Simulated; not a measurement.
**BeBr: from a guess to a relaxed structure**

Aim: relax a trial structure of BeBr and see where it ends.

Method: DFT PBE, scalar-relativistic, plane waves, PAW.

2 further runs of the same task are left out: 1 that didn't finish, 1 set aside as unsound or not needed.

## (1) Starting point

Symmetry: P6_3/mmc, No. 194, hexagonal system. The conventional cell has a = 3.627 Å, b = 3.627 Å, c = 11.951 Å, α = 90.00°, β = 90.00°, γ = 120.00°. Be (site symmetry 3m) is surrounded by 6 Br at 2.57 Å. Around Br (site symmetry -3m) lie 6 Be at 2.57 Å. Around Br (site symmetry -6m2) lie 6 Be at 2.57 Å.

Coordinates:

```cif
data_structure
_symmetry_space_group_name_H-M 'P 1'
_symmetry_Int_Tables_number 1
_cell_length_a 3.6267
_cell_length_b 3.6267
_cell_length_c 11.9507
_cell_angle_alpha 90.000
_cell_angle_beta 90.000
_cell_angle_gamma 120.000
_cell_volume 136.13
loop_
_atom_site_label
_atom_site_type_symbol
_atom_site_fract_x
_atom_site_fract_y
_atom_site_fract_z
_atom_site_occupancy
Be1 Be 0.66667 0.33333 0.12500 1
Be2 Be 0.66667 0.33333 0.37500 1
Be3 Be 0.33333 0.66667 0.62500 1
Be4 Be 0.33333 0.66667 0.87500 1
Br1 Br 0.00000 0.00000 0.00000 1
Br2 Br 0.33333 0.66667 0.25000 1
Br3 Br 0.00000 0.00000 0.50000 1
Br4 Br 0.66667 0.33333 0.75000 1
```

A structure generator made this guess: close-packed anion layers stacked ABAC|A, with sites between them filled layer by layer (P6_3/mmc, No. 194). Lengths come from tabulated atomic sizes and are only a guess.

## (2) The guess as it stands, on a coarse mesh

input.yaml

```yaml
crystal:
  lattice:
    - [3.62671539, 0.0, 0.0]
    - [-1.81335769, 3.14082766, 0.0]
    - [0.0, 0.0, 11.95067731]
  atoms:
    - { symbol: Be, position: [0.66666667, 0.33333333, 0.125] }
    - { symbol: Be, position: [0.66666667, 0.33333333, 0.375] }
    - { symbol: Be, position: [0.33333333, 0.66666667, 0.625] }
    - { symbol: Be, position: [0.33333333, 0.66666667, 0.875] }
    - { symbol: Br, position: [0.0, 0.0, 0.0] }
    - { symbol: Br, position: [0.33333333, 0.66666667, 0.25] }
    - { symbol: Br, position: [0.0, 0.0, 0.5] }
    - { symbol: Br, position: [0.66666667, 0.33333333, 0.75] }
basis:
  ecutwfc: 420
kpoints:
  mp_grid: { grid: [6, 6, 2] }
hamiltonian:
  xc: pbe
scf:
  occupations: { method: gaussian, width: 0.1 }
  lower_state_search: "off"
output:
  forces: true
  stress: true
  eigenvalues: true
```

Run with:

```console
dft run input.yaml --threads 1 --pin off --max-ram 2048MiB --backend cpu --events-out ev --progress --plain --runs-dir out
```

Output, shortened:

```text
Warning: RAYON_NUM_THREADS=1 ignored (pool sized by the plan → 1); use --threads N
[...]
Pseudopotentials: kind: paw
Pseudopotential: Be, paw, valence charge 2, recommended cutoff 420 eV (normal), Be.paw
Pseudopotential: Br, paw, valence charge 7, recommended cutoff 420 eV (normal), Br.paw
Functional definition: PBE
[...]
Crystal: 8 atoms, lattice volume = 136.129 Å³
Basis set: ecut = 420 eV, 2631 PW (Γ), exchange–correlation on 50×50×160 points (8 copies of the dense FFT grid, shifted against one another)
Bands: 26, of which v1, the nominal top of the filled ones, is band 18 counted from 1 (17 counted from 0)
Symmetry: 24 space group operations
Space group: P63/mmc (ITA 194), of the structure as read, at distance tolerance 5.1e-5 Å
[...]
Fermi energy:    8.837243 eV
[...]
--- Forces (eV/Å), atoms counted from 1 ---
  atom   1  Be    -0.00000000    -0.00000000    -0.16759018
  atom   2  Be    -0.00000000    -0.00000000     0.16759018
  atom   3  Be     0.00000000     0.00000000    -0.16759018
  atom   4  Be     0.00000000     0.00000000     0.16759018
  atom   5  Br     0.00000000     0.00000000     0.00000000
  atom   6  Br     0.00000000     0.00000000     0.00000000
  atom   7  Br    -0.00000000     0.00000000     0.00000000
  atom   8  Br    -0.00000000    -0.00000000    -0.00000000
[...]
--- Stress (GPa, compression-positive) ---
        4.028703      -0.000000       0.000000
       -0.000000       4.028703      -0.000000
        0.000000      -0.000000       6.994692
  P = ⅓ Tr σ = 5.0174 GPa (50.174 kbar)
--- Band table (eV; the first three rows and the last of 14) ---
[... band rows left out ...]
[...]
```

Wall time 3 s (1 thread of Arm Neoverse V2, shared host); peak memory 0.34 GiB.

The probe gives pressure 5.0 GPa, largest force 0.17 eV/Å, gap on this mesh none (metal). A guess like this is first relaxed loosely on the coarse mesh.

## (3) Coarse relaxation

Changes to input.yaml since step 2:

```diff
@@ -27 +27,6 @@
   eigenvalues: true
+relax:
+  adjacent_minimum: "off"
+  f_tol: 0.04
+  max_steps: 70
+  cell: { stress_tol: 0.4 }
```

Run with:

```console
dft run input.yaml --threads 1 --pin off --max-ram 2048MiB --backend cpu --events-out ev --progress --plain --runs-dir out
```

Output:

```text
Warning: RAYON_NUM_THREADS=1 ignored (pool sized by the plan → 1); use --threads N
Engine: dft, aarch64-unknown-linux-gnu
[... 4 set-up lines as earlier in the session ...]
  parameter kappa = 0.804
  parameter beta = 0.06672455060314922
  exchange = pbe_x(kappa = kappa, mu = beta*pi^2/3)
  correlation = pbe_c(beta = beta)
Crystal: 8 atoms, lattice volume = 136.129 Å³
Basis set: ecut = 420 eV, 2631 PW (Γ), exchange–correlation on 50×50×160 points (8 copies of the dense FFT grid, shifted against one another)
Bands: 26, of which v1, the nominal top of the filled ones, is band 18 counted from 1 (17 counted from 0)
[... 2 set-up lines as earlier in the session ...]
k-points: 14 of 72
Non-local potential: Be, projectors of the file, l = 0: 2, l = 1: 2, l = 2: 1
Non-local potential: Br, projectors of the file, l = 0: 2, l = 1: 2, l = 2: 2
PAW form: soft (Blöchl's): semilocal exchange-correlation on the pseudo side does not see the compensation charge
PAW one-centre angular grid: Be, 110 points (default); XC on 64 Gauss nodes
PAW one-centre angular grid: Br, 110 points (default); XC on 64 Gauss nodes
Initial density: superposition of atomic densities (neutral atoms: chi_scale 0, normalization atom), corrected by the library's trained network
Initial wavefunctions: pseudopotential atomic-orbital guess
Functional: x = pbe(κ = 0.804, μ = 0.2195149727645171), c = pbe(β = 0.06672455060314922)
SCF iter   1: F=—  HF=-11499.011506 eV  |F-HF|=—  |Δ(HF+E_count)|=         —  Δρ=4.48e-3  dr2=6.22e-2  ethr=1.77e-3  ⟨swp⟩=10.0  Hψ=2370  notcnv=0
preconditioner: auto → Kerker (q_TF=auto, 2.186 Å⁻¹)  [metal: Δε(μ)=0.038 eV  Ē_g=10.353 eV  σ=0.100 eV  W_gap=0.21  n_scr=26 (ndim 8)  ℏωp=19.1 eV  f_vac=0.000  D(μ)=6.08/eV (n_scr^D=52)]
SCF iter   2: F=—  HF=-11499.001150 eV  |F-HF|=—  |Δ(HF+E_count)|=   1.04e-2  Δρ=2.50e-3  dr2=2.00e-2  ethr=1.73e-4  ⟨swp⟩=1.8  Hψ=538  notcnv=0
SCF iter   3: F=—  HF=-11498.997372 eV  |F-HF|=—  |Δ(HF+E_count)|=   3.78e-3  Δρ=5.56e-4  dr2=4.86e-4  ethr=5.56e-5  ⟨swp⟩=2.3  Hψ=525  notcnv=0
SCF iter   4: F=—  HF=-11498.997345 eV  |F-HF|=—  |Δ(HF+E_count)|=   2.69e-5  Δρ=1.88e-4  dr2=7.19e-5  ethr=1.35e-6  ⟨swp⟩=2.2  Hψ=590  notcnv=0
SCF iter   5: F=—  HF=-11498.997538 eV  |F-HF|=—  |Δ(HF+E_count)|=   1.93e-4  Δρ=4.22e-5  dr2=3.32e-6  ethr=2.00e-7  ⟨swp⟩=2.2  Hψ=562  notcnv=0
SCF iter   6: F=—  HF=-11498.997540 eV  |F-HF|=—  |Δ(HF+E_count)|=   1.64e-6  Δρ=1.15e-5  dr2=2.94e-7  ethr=9.24e-9  ⟨swp⟩=2.4  Hψ=592  notcnv=0
SCF iter   7: F=-11498.997540 eV  HF=-11498.997540 eV  |F-HF|=7.06e-9  |Δ(HF+E_count)|=   1.79e-7  Δρ=2.08e-6  dr2=1.72e-8  ethr=2.78e-10  ⟨swp⟩=10.4  Hψ=1980  notcnv=0
SCF 1 converged in 7 iterations: F = -11498.997540 eV  dr2 = 1.72e-8
relax step   1: F+E_penalty+E_count = -11498.99754031 eV  Δ(F+E_penalty+E_count) = +0.000e0 eV  max|allowed force component| = 1.676e-1 eV/Å  Δτ_max = 0.0000 Å  P = +5.017 GPa  Ω = 136.129 Å³  (7 SCF iters, dr2 threshold 1.00e-7 eV, accepted)
Crystal: 8 atoms, lattice volume = 147.971 Å³
Basis set: ecut = 420 eV, 2885 PW (Γ), exchange–correlation on 50×50×160 points (8 copies of the dense FFT grid, shifted against one another)
Initial density: handed on by an earlier stage of this run
Initial wavefunctions: those handed on with the density
iter 1 solved again at ethr=1.69e-4 eV; its pass at ethr=3.10e-3 eV (dr2=6.08e-2 eV) is discarded
SCF iter   1: F=—  HF=-11499.286771 eV  |F-HF|=—  |Δ(HF+E_count)|=         —  Δρ=4.63e-3  dr2=6.25e-2  ethr=1.69e-4  ⟨swp⟩=1.8  Hψ=2100  notcnv=0
preconditioner: auto → Kerker (q_TF=auto, 2.156 Å⁻¹)  [metal: Δε(μ)=0.034 eV  Ē_g=7.394 eV  σ=0.100 eV  W_gap=0.19  n_scr=26 (ndim 8)  ℏωp=16.2 eV  f_vac=0.000  D(μ)=4.48/eV (n_scr^D=38)]
SCF iter   2: F=—  HF=-11499.271727 eV  |F-HF|=—  |Δ(HF+E_count)|=   1.50e-2  Δρ=2.59e-3  dr2=1.97e-2  ethr=1.69e-4  ⟨swp⟩=1.4  Hψ=451  notcnv=0
SCF iter   3: F=—  HF=-11499.265650 eV  |F-HF|=—  |Δ(HF+E_count)|=   6.08e-3  Δρ=5.74e-4  dr2=8.38e-4  ethr=5.46e-5  ⟨swp⟩=2.1  Hψ=545  notcnv=0
SCF iter   4: F=—  HF=-11499.265604 eV  |F-HF|=—  |Δ(HF+E_count)|=   4.57e-5  Δρ=1.16e-4  dr2=2.35e-5  ethr=2.33e-6  ⟨swp⟩=2.5  Hψ=627  notcnv=0
SCF iter   5: F=—  HF=-11499.265854 eV  |F-HF|=—  |Δ(HF+E_count)|=   2.50e-4  Δρ=2.68e-5  dr2=1.33e-6  ethr=6.51e-8  ⟨swp⟩=2.1  Hψ=600  notcnv=0
SCF iter   6: F=-11499.265857 eV  HF=-11499.265857 eV  |F-HF|=5.74e-9  |Δ(HF+E_count)|=   2.25e-6  Δρ=5.06e-6  dr2=9.22e-8  ethr=2.22e-9  ⟨swp⟩=7.0  Hψ=1835  notcnv=0
SCF 2 converged in 6 iterations: F = -11499.265857 eV  dr2 = 9.22e-8
relax step   2: F+E_penalty+E_count = -11499.26585662 eV  Δ(F+E_penalty+E_count) = -2.683e-1 eV  max|allowed force component| = 8.652e-2 eV/Å  Δτ_max = 0.0293 Å  P = +0.875 GPa  Ω = 147.971 Å³  energy of the carried Pulay correction = -1.454e-3 eV  (6 SCF iters, dr2 threshold 8.00e-7 eV, accepted)
Crystal: 8 atoms, lattice volume = 150.749 Å³
Basis set: ecut = 420 eV, 2875 PW (Γ), exchange–correlation on 50×50×160 points (8 copies of the dense FFT grid, shifted against one another)
iter 1 solved again at ethr=4.48e-5 eV; its pass at ethr=3.10e-3 eV (dr2=1.61e-2 eV) is discarded
SCF iter   1: F=—  HF=-11499.317228 eV  |F-HF|=—  |Δ(HF+E_count)|=         —  Δρ=2.44e-3  dr2=1.68e-2  ethr=4.48e-5  ⟨swp⟩=2.9  Hψ=2414  notcnv=0
preconditioner: auto → Kerker (q_TF=auto, 2.149 Å⁻¹)  [metal: Δε(μ)=0.012 eV  Ē_g=7.279 eV  σ=0.100 eV  W_gap=0.07  n_scr=26 (ndim 8)  ℏωp=16.0 eV  f_vac=0.000  D(μ)=4.32/eV (n_scr^D=38)]
SCF iter   2: F=—  HF=-11499.314540 eV  |F-HF|=—  |Δ(HF+E_count)|=   2.69e-3  Δρ=1.41e-3  dr2=6.18e-3  ethr=4.48e-5  ⟨swp⟩=1.1  Hψ=382  notcnv=0
SCF iter   3: F=—  HF=-11499.313332 eV  |F-HF|=—  |Δ(HF+E_count)|=   1.21e-3  Δρ=2.97e-4  dr2=2.54e-4  ethr=1.72e-5  ⟨swp⟩=2.5  Hψ=538  notcnv=0
SCF iter   4: F=—  HF=-11499.313210 eV  |F-HF|=—  |Δ(HF+E_count)|=   1.22e-4  Δρ=6.54e-5  dr2=9.46e-6  ethr=7.05e-7  ⟨swp⟩=2.4  Hψ=604  notcnv=0
SCF iter   5: F=-11499.313216 eV  HF=-11499.313216 eV  |F-HF|=3.54e-7  |Δ(HF+E_count)|=   5.84e-6  Δρ=1.72e-5  dr2=6.30e-7  ethr=2.22e-9  ⟨swp⟩=7.4  Hψ=1921  notcnv=0
SCF 3 converged in 5 iterations: F = -11499.313216 eV  dr2 = 6.30e-7
relax step   3: F+E_penalty+E_count = -11499.31321625 eV  Δ(F+E_penalty+E_count) = -4.736e-2 eV  max|allowed force component| = 4.538e-2 eV/Å  Δτ_max = 0.0231 Å  P = -0.164 GPa  Ω = 150.749 Å³  energy of the carried Pulay correction = -1.778e-3 eV  (5 SCF iters, dr2 threshold 8.00e-7 eV, accepted)
Crystal: 8 atoms, lattice volume = 150.119 Å³
iter 1 solved again at ethr=1.45e-6 eV; its pass at ethr=3.10e-3 eV (dr2=5.22e-4 eV) is discarded
SCF iter   1: F=—  HF=-11499.315524 eV  |F-HF|=—  |Δ(HF+E_count)|=         —  Δρ=4.36e-4  dr2=4.02e-4  ethr=1.45e-6  ⟨swp⟩=3.0  Hψ=2134  notcnv=0
preconditioner: auto → Kerker (q_TF=auto, 2.150 Å⁻¹)  [metal: Δε(μ)=0.014 eV  Ē_g=7.273 eV  σ=0.100 eV  W_gap=0.08  n_scr=26 (ndim 8)  ℏωp=16.0 eV  f_vac=0.000  D(μ)=4.41/eV (n_scr^D=38)]
SCF iter   2: F=—  HF=-11499.315468 eV  |F-HF|=—  |Δ(HF+E_count)|=   5.62e-5  Δρ=2.49e-4  dr2=1.35e-4  ethr=1.12e-6  ⟨swp⟩=1.0  Hψ=364  notcnv=0
SCF iter   3: F=—  HF=-11499.315448 eV  |F-HF|=—  |Δ(HF+E_count)|=   1.94e-5  Δρ=5.25e-5  dr2=6.63e-6  ethr=3.76e-7  ⟨swp⟩=2.4  Hψ=531  notcnv=0
SCF iter   4: F=—  HF=-11499.315440 eV  |F-HF|=—  |Δ(HF+E_count)|=   7.98e-6  Δρ=9.55e-6  dr2=2.22e-7  ethr=1.84e-8  ⟨swp⟩=2.6  Hψ=619  notcnv=0
SCF iter   5: F=-11499.315441 eV  HF=-11499.315441 eV  |F-HF|=3.57e-9  |Δ(HF+E_count)|=   9.13e-8  Δρ=2.39e-6  dr2=1.36e-8  ethr=3.57e-10  ⟨swp⟩=6.4  Hψ=1617  notcnv=0
SCF 4 converged in 5 iterations: F = -11499.315441 eV  dr2 = 1.36e-8
relax step   4: F+E_penalty+E_count = -11499.31544059 eV  Δ(F+E_penalty+E_count) = -2.224e-3 eV  max|allowed force component| = 1.419e-3 eV/Å  Δτ_max = 0.0098 Å  P = -0.081 GPa  Ω = 150.119 Å³  energy of the carried Pulay correction = -1.705e-3 eV  (5 SCF iters, dr2 threshold 1.29e-7 eV, accepted)
Basis set: ecut = 420 eV, 2875 PW (Γ), exchange–correlation on 50×50×180 points (8 copies of the dense FFT grid, shifted against one another)
Initial wavefunctions: pseudopotential atomic-orbital guess (no wavefunctions were taken with the density)
iter 1 solved again at ethr=2.37e-8 eV; its pass at ethr=3.10e-3 eV (dr2=8.54e-6 eV) is discarded
SCF iter   1: F=—  HF=-11499.317871 eV  |F-HF|=—  |Δ(HF+E_count)|=         —  Δρ=8.19e-5  dr2=1.16e-6  ethr=2.37e-8  ⟨swp⟩=4.6  Hψ=3666  notcnv=0
preconditioner: auto → Kerker (q_TF=auto, 2.150 Å⁻¹)  [metal: Δε(μ)=0.013 eV  Ē_g=7.274 eV  σ=0.100 eV  W_gap=0.07  n_scr=26 (ndim 8)  ℏωp=16.0 eV  f_vac=0.000  D(μ)=4.41/eV (n_scr^D=38)]
SCF iter   2: F=—  HF=-11499.317959 eV  |F-HF|=—  |Δ(HF+E_count)|=   8.84e-5  Δρ=4.41e-5  dr2=3.30e-7  ethr=3.23e-9  ⟨swp⟩=2.0  Hψ=568  notcnv=0
SCF iter   3: F=-11499.317962 eV  HF=-11499.317962 eV  |F-HF|=1.86e-9  |Δ(HF+E_count)|=   2.87e-6  Δρ=1.59e-6  dr2=2.74e-9  ethr=1.42e-11  ⟨swp⟩=6.9  Hψ=2195  notcnv=0
SCF 5 converged in 3 iterations: F = -11499.317962 eV  dr2 = 2.74e-9
relax step   5: F+E_penalty+E_count = -11499.31796217 eV  Δ(F+E_penalty+E_count) = -2.522e-3 eV  max|allowed force component| = 1.314e-3 eV/Å  Δτ_max = 0.0000 Å  P = -0.065 GPa  Ω = 150.119 Å³  stress off target by 8.93e-2 GPa  SCF on the basis re-selected at this cell (its energy is not comparable with the rows above)  (3 SCF iters)
basis re-selected at this cell: Δ(F+E_penalty+E_count) = -2.522e-3 eV, ΔP = +0.016 GPa vs the last step (what re-selecting the basis moved, of the pressure what is left beyond the Pulay correction that the steps carried, after the strain that the cell walked since its last selection, with what the two solves' SCF thresholds leave and, on support functions, any second-order correction that the steps lacked; it is no measure of the basis error at this ecutwfc). The dense FFT grid was sized anew with the basis: this SCF ran on 25×25×90 points, the steps before it on 25×25×80, so part of this shift can come from that change (see relax.cell in the input reference). This SCF's stress stands 8.93e-2 GPa from its target on what of the cell is left free (relax.cell.stress_tol is 4.00e-1 GPa) and its largest allowed force component is 1.31e-3 eV/Å (relax.f_tol is 4.00e-2 eV/Å): within both
SCF converged after 3 iterations
Free energy (F): -11499.317962 eV
Harris-Foulkes:  -11499.317962 eV  (|F-HF|=1.86e-9)
Internal energy: -11499.295916 eV  (E = F + TS)
E sigma→0 (E₀):  -11499.306939 eV
Entropy (-TS):   -0.022047 eV (-2.756 meV/atom)
Fermi energy:    7.544687 eV
--- Per-component energies (eV) ---
  E_band       = -24.641212
  E_kinetic    = 588.752435
  E_local      = -738.708984  (includes V_loc(G=0)·N_el)
  E_nonlocal   = 304.137685
  E_hartree    = 178.545648
  E_xc         = -1124.656174
  E_vxc        = -482.492582  (∫ρ·V_xc dr)
  E_paw        = -9226.035152  (= ΣΔE_a)
  E_vpaw       = -53.420912  (= ΣTr[D̂ρ^β])
  E_aug_tail   = -0.000002  (compensation charges beyond the density's cutoff)
  E_ewald      = -1481.331373
  E_smearing   = -0.022047  (= −TS)
  E_closure    = 0.000000  (closes the sum)
  Σ components = -11499.317962   (vs F -11499.317962, Δ=0.00e0)
--- Forces (eV/Å), atoms counted from 1 ---
  atom   1  Be    -0.00000000    -0.00000000     0.00131396
  atom   2  Be    -0.00000000    -0.00000000    -0.00131396
  atom   3  Be     0.00000000     0.00000000     0.00131396
  atom   4  Be     0.00000000     0.00000000    -0.00131396
  atom   5  Br     0.00000000     0.00000000     0.00000000
  atom   6  Br     0.00000000     0.00000000    -0.00000000
  atom   7  Br    -0.00000000     0.00000000     0.00000000
  atom   8  Br    -0.00000000    -0.00000000     0.00000000
  max |Σ_I F_I| component: 1.62e-17 eV/Å
--- Stress (GPa, compression-positive) ---
       -0.089258       0.000000       0.000000
        0.000000      -0.089258      -0.000000
        0.000000      -0.000000      -0.017189
  P = ⅓ Tr σ = -0.0652 GPa (-0.652 kbar)
--- Band table (eV; the first three rows and the last of 14) ---
  k-point 0: bands = ["-10.9105", "-10.7261", "-10.5361", "-10.3153", "-1.2856", "0.0601", "0.2015", "2.4428", "3.1074", "3.1074", "3.1190", "3.1190", "3.3293", "3.3293", "3.3417", "3.3417", "5.3872", "7.4128", "7.5065", "7.9918", "9.9292", "9.9292", "10.0258", "10.0258", "10.9146", "11.0210"]
  k-point 1: bands = ["-10.8423", "-10.8423", "-10.4018", "-10.4018", "-0.9063", "-0.9063", "1.5298", "1.5298", "3.1130", "3.1130", "3.1130", "3.1130", "3.3356", "3.3356", "3.3356", "3.3356", "6.2798", "6.2798", "7.9368", "7.9368", "9.9792", "9.9792", "9.9792", "9.9792", "11.1021", "11.1021"]
  k-point 2: bands = ["-10.7435", "-10.5771", "-10.3893", "-10.1927", "-0.9933", "0.1687", "0.2897", "1.6806", "1.9648", "2.0074", "2.3119", "2.5072", "2.6578", "2.8454", "3.0739", "3.2988", "6.5847", "7.9482", "7.9989", "8.7466", "9.1998", "9.7756", "9.7890", "10.0215", "10.3612", "10.7236"]
  k-point 13: bands = ["-9.9741", "-9.9741", "-9.7967", "-9.7967", "-0.3377", "-0.3377", "0.1733", "0.1733", "0.3707", "0.3707", "0.3926", "0.3926", "1.8852", "1.8852", "1.9218", "1.9218", "6.3922", "6.3922", "8.4098", "8.4098", "8.6060", "8.6060", "9.0646", "9.0646", "11.1806", "11.1806"]
--- Relaxed structure (4 steps of the walk, 4 accepted, 1 SCFs on fresh bases) ---
  F+E_penalty+E_count = -11499.31796217 eV   max|allowed force component| = 1.314e-3 eV/Å   (the final SCF, on the basis selected at the relaxed cell)
  cell:  # Å, volume = 150.1186 Å³
    - [3.6338325861040532, -2.892416467120563e-9, 6.738677764363115e-18]
    - [-1.8169162905471203, 3.1469913341120224, -3.3693388775363904e-18]
    - [2.220515116253366e-17, 2.3862450072451927e-33, 13.127262199004639]
  atoms:
    - { symbol: Be, position: [0.6666666666666667, 0.3333333333333333, 0.12143075736564854] }
    - { symbol: Be, position: [0.6666666666666667, 0.3333333333333333, 0.3785692426343515] }
    - { symbol: Be, position: [0.33333333333333337, 0.6666666666666666, 0.6214307573656487] }
    - { symbol: Be, position: [0.33333333333333337, 0.6666666666666666, 0.8785692426343515] }
    - { symbol: Br, position: [-8.002964818430194e-34, -3.8196742795600474e-34, 1.81446146416868e-20] }
    - { symbol: Br, position: [0.33333333333333337, 0.6666666666666666, 0.25] }
    - { symbol: Br, position: [-3.851859888774472e-34, -5.761448495831688e-34, 0.5] }
    - { symbol: Br, position: [0.6666666666666667, 0.3333333333333333, 0.75] }
```

Wall time 13 s (1 thread of Arm Neoverse V2, shared host); peak memory 0.37 GiB.

Step by step:

| step | energy from step 1 (eV/cell) | largest force component (eV/Å) | pressure (GPa) | volume (Å³) |
| --- | --- | --- | --- | --- |
| 1 | 0.0000 | 0.1676 | 5.02 | 136.13 |
| 2 | -0.2683 | 0.0865 | 0.88 | 147.97 |
| 3 | -0.3157 | 0.0454 | -0.16 | 150.75 |
| 4 | -0.3179 | 0.0014 | -0.08 | 150.12 |
| 5 | -0.3204 | 0.0013 | -0.07 | 150.12 |

Step 1 is the start. Step 5 repeats the geometry before it on a plane-wave basis chosen anew for that cell, so its energy need not be comparable with the rows above.

|  | before | after | change |
| --- | --- | --- | --- |
| a (Å) | 3.627 | 3.634 | +0.2 % |
| b (Å) | 3.627 | 3.634 | +0.2 % |
| c (Å) | 11.951 | 13.127 | +9.8 % |
| volume (Å³/atom) | 17.02 | 18.76 | +10.3 % |
| shortest distance (Å) | 2.572 | 2.635 | +2.4 % |
| space group (0.01 Å) | P6_3/mmc | P6_3/mmc | same |

The run keeps the 24 symmetry operations of the start, so it could not have lowered the symmetry.

[end of part 1 of 4]
